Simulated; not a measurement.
# WS2 (2H sheet): the cost of one run

Method: DFT PBEsol, scalar-relativistic, plane waves, PAW.

1 further run of the same task is left out (it didn't finish).

## Step 1: The system as given

It takes space group P-6m2 (No. 187, hexagonal). Conventional cell: a = 3.278 Å, b = 3.278 Å, c = 18.000 Å, α = 90.00°, β = 90.00°, γ = 120.00°. Around W (site symmetry -6m2) lie 6 S at 2.48 Å. Around S (site symmetry 3m) lie 3 W at 2.48 Å.

Structure file:

```
W S
1.0
     3.27769    0.00000    0.00000
    -1.63885    2.83857    0.00000
     0.00000    0.00000   18.00000
W S
1 2
Direct
  0.33333 0.66667 0.50000
  0.66667 0.33333 0.58932
  0.66667 0.33333 0.41068
```

(A quick probe on a coarse mesh, which set the mesh and smearing, is not shown.)

## Step 3: Coarse relaxation

Input file input.yaml:

```yaml
crystal:
  lattice:
    - [3.277692, 0.0, 0.0]
    - [-1.638846, 2.838565, 0.0]
    - [0.0, 0.0, 18.0]
  atoms:
    - { symbol: W, position: [0.33333333, 0.66666667, 0.5] }
    - { symbol: S, position: [0.66666667, 0.33333333, 0.58931663] }
    - { symbol: S, position: [0.66666667, 0.33333333, 0.41068337] }
  periodic: [true, true, false]
basis:
  ecutwfc: 420
kpoints:
  mp_grid: { grid: [6, 6, 1] }
hamiltonian:
  xc: pbesol
scf:
  occupations: { method: gaussian, width: 0.1 }
output:
  forces: true
  stress: true
  eigenvalues: true
relax:
  adjacent_minimum: "off"
  f_tol: 0.05
  max_steps: 80
  cell: { stress_2d_tol: 0.02 }
```

On the command line:

```
$ dft run input.yaml --threads 4 --pin off --max-ram 11264MiB --backend cpu --events-out ev --progress --plain --runs-dir out
```

What time and memory should one allow on 4 threads of Intel Xeon Platinum 8259CL at 2.50GHz (Skylake/Cascade Lake), shared host?

About 12 s, with a peak of 0.59 GiB.
